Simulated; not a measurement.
# Ti2Te2Pt: from a guess to a relaxed structure

The task: take a trial cell of Ti2Te2Pt to zero force and stress.

Program: an electronic-structure code. Level of theory: DFT PBE, scalar-relativistic, plane waves, PAW. These are calculated values, not measurements.

### 1 The starting structure

Symmetry: P6/mmm, No. 191, hexagonal system. Conventional cell: a = 4.865 Å, b = 4.865 Å, c = 5.841 Å, α = 90.00°, β = 90.00°, γ = 120.00°. Ti (site symmetry -6m2) is surrounded by 3 Ti at 2.81 Å and 3 Pt at 2.81 Å and 2 Te at 2.92 Å. Te (site symmetry -6m2) has 3 Te at 2.81 Å and 2 Ti at 2.92 Å as nearest neighbours. Pt (site symmetry 6/mmm) is surrounded by 6 Ti at 2.81 Å.

Coordinates:

```
Ti Te Pt
1.0
     4.86495    0.00000    0.00000
    -2.43248    4.21317    0.00000
     0.00000    0.00000    5.84103
Ti Te Pt
2 2 1
Cartesian
  0.0000 2.8088 0.0000
  2.4325 1.4044 0.0000
  0.0000 2.8088 2.9205
  2.4325 1.4044 2.9205
  0.0000 0.0000 0.0000
```

Recipe of the guess: random cell by space group and Wyckoff sites (P6/mmm, No. 191). Lengths come from tabulated atomic sizes and are only a guess.

### 2 Probe: one point on a coarse mesh

Input file input.yaml:

```yaml
crystal:
  lattice:
    - [4.86495125, 0.0, 0.0]
    - [-2.43247563, 4.21317137, 0.0]
    - [0.0, 0.0, 5.84103289]
  atoms:
    - { symbol: Ti, position: [0.33333333, 0.66666667, 0.0] }
    - { symbol: Ti, position: [0.66666667, 0.33333333, 0.0] }
    - { symbol: Te, position: [0.33333333, 0.66666667, 0.5] }
    - { symbol: Te, position: [0.66666667, 0.33333333, 0.5] }
    - { symbol: Pt, position: [0.0, 0.0, 0.0] }
basis:
  ecutwfc: 420
kpoints:
  mp_grid: { grid: [6, 6, 4] }
hamiltonian:
  xc: pbe
scf:
  occupations: { method: gaussian, width: 0.1 }
  lower_state_search: "off"
output:
  forces: true
  stress: true
  eigenvalues: true
```

On the command line:

```sh
> dft run input.yaml --threads 1 --pin off --max-ram 2560MiB --backend cpu --events-out ev --progress --plain --runs-dir out
```

What it wrote (excerpt; [...] marks lines left out):

```text
[...]
SCF converged after 7 iterations
Free energy (F): -31480.744149 eV
[...]
E sigma→0 (E₀):  -31480.721518 eV
Entropy (-TS):   -0.045261 eV (-9.052 meV/atom)
Fermi energy:    12.053312 eV
[...]
--- Forces (eV/Å), atoms counted from 1 ---
  atom   1  Ti    -0.00000000     0.00000000     0.00000000
  atom   2  Ti    -0.00000000    -0.00000000    -0.00000000
  atom   3  Te     0.00000000     0.00000000     0.00000000
  atom   4  Te     0.00000000    -0.00000000    -0.00000000
  atom   5  Pt     0.00000000    -0.00000000     0.00000000
[...]
--- Stress (GPa, compression-positive) ---
        3.057207       0.000000       0.000000
        0.000000       3.057207      -0.000000
        0.000000      -0.000000      -3.495458
  P = ⅓ Tr σ = 0.8730 GPa (8.730 kbar)
--- Band table (eV; the first three rows and the last of 21) ---
[...]
```

Run time: 8.9 s. Hardware: 1 thread of Intel Xeon at 2.70GHz, shared host; peak memory 0.46 GiB.

From the probe: pressure 0.9 GPa, largest force 0.00 eV/Å, gap on this mesh none (metal). A cheap, loose relaxation comes first.

(Continued in part 2 of 4.)
